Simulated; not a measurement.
# Ga4CuAs4: the cost of one run

Computed with an electronic-structure code (DFT PBE+D3(BJ), scalar-relativistic, plane waves, PAW, unless a step's input says otherwise).

2 further runs of the same task are left out: 2 set aside as unsound or not needed. Runs told in other sessions of the task aren't counted.

## Step 1: The structure to begin with

It takes space group P6_3mc (No. 186, hexagonal). Conventional cell: a = 4.000 Å, b = 4.000 Å, c = 6.598 Å, α = 90.00°, β = 90.00°, γ = 120.00°. Ga (site symmetry 3m) has 4 As at 2.46 to 2.47 Å in its first shell of neighbours. As (site symmetry 3m) is surrounded by 4 Ga at 2.46 to 2.47 Å.

Structure file:

```cif
data_structure
_symmetry_space_group_name_H-M 'P6_3mc'
_symmetry_Int_Tables_number 186
_cell_length_a 4.0000
_cell_length_b 4.0000
_cell_length_c 6.5984
_cell_angle_alpha 90.000
_cell_angle_beta 90.000
_cell_angle_gamma 120.000
_cell_volume 91.43
loop_
_atom_site_label
_atom_site_type_symbol
_atom_site_symmetry_multiplicity
_atom_site_Wyckoff_symbol
_atom_site_fract_x
_atom_site_fract_y
_atom_site_fract_z
_atom_site_occupancy
Ga1 Ga 2 b 0.33333 0.66667 0.00011 1
As1 As 2 b 0.33333 0.66667 0.37389 1
```

It goes back to an entry of the Materials Project, which need not be the stable form.

This cell was relaxed beforehand with the same method: volume 22.86 Å³/atom, gap on the mesh 0.43 eV.

## Step 2: Plan of the scan

Atoms count from 1 in the order of the input.

Cu is moved over the surface cell at a fixed height above a rigid substrate; the origin of the map has the adsorbate above Ga8; the height is held at 3.40 Å.

The axes are (1) position of Cu9 along the first surface vector, from above Ga8: 6 values from 0.000 to 0.833, periodic; (2) position of Cu9 along the second surface vector, from above Ga8: 6 values from 0.000 to 0.833, periodic.

Nothing else is relaxed. Points are written as (first, second).

The two vectors of the plane (Å): (4.000, 0.000, 0.000); (-2.000, 3.464, 0.000).

## Step 3: The run at (0/6, 0/6) of the map's two axes

A dipole layer in the vacuum cancels the field that periodic copies would set up if the slab's two faces differ.

Input file input.yaml:

```yaml
crystal:
  lattice:
    - [3.9999822066, 0.0, 0.0]
    - [-1.9999911033, 3.4640862056, 0.0]
    - [0.0, 0.0, 28.1580515867]
  atoms:
    - { symbol: As, position: [0.3333333333, 0.6666666667, 0.1420552835] }
    - { symbol: Ga, position: [0.6666666667, 0.3333333333, 0.171635251] }
    - { symbol: As, position: [0.6666666667, 0.3333333333, 0.2592233464] }
    - { symbol: Ga, position: [0.3333333333, 0.6666666667, 0.2888033139] }
    - { symbol: As, position: [0.3333333333, 0.6666666667, 0.3778379586] }
    - { symbol: Ga, position: [0.6666666667, 0.3333333333, 0.4059998582] }
    - { symbol: As, position: [0.6666666667, 0.3333333333, 0.4969956223] }
    - { symbol: Ga, position: [0.3333333333, 0.6666666667, 0.5241148004] }
    - { symbol: Cu, position: [0.3333333333, 0.6666666667, 0.6448617913], spin: 1.0 }
basis:
  ecutwfc: 420
kpoints:
  mp_grid: { grid: [9, 9, 1] }
hamiltonian:
  xc: pbe
  pseudopotentials: { kind: paw, paw: { folder: soft_1 } }
  dispersion: d3bj
scf:
  occupations: { method: gaussian, width: 0.05 }
output:
  forces: true
  eigenvalues: true
  populations: true
magnetization:
  spin_polarized: true
efield:
  axis: 3
  dipole_correction: true
  ramp_width: 0.04
```

On the command line:

```
$ dft run input.yaml --threads 4 --pin off --max-ram 12288MiB --backend cpu --events-out ev --progress --plain --runs-dir out
```

Q: Estimate wall time and peak memory on 4 threads of Arm Neoverse V1, shared host.

About 56 s, with a peak of 1.3 GiB.
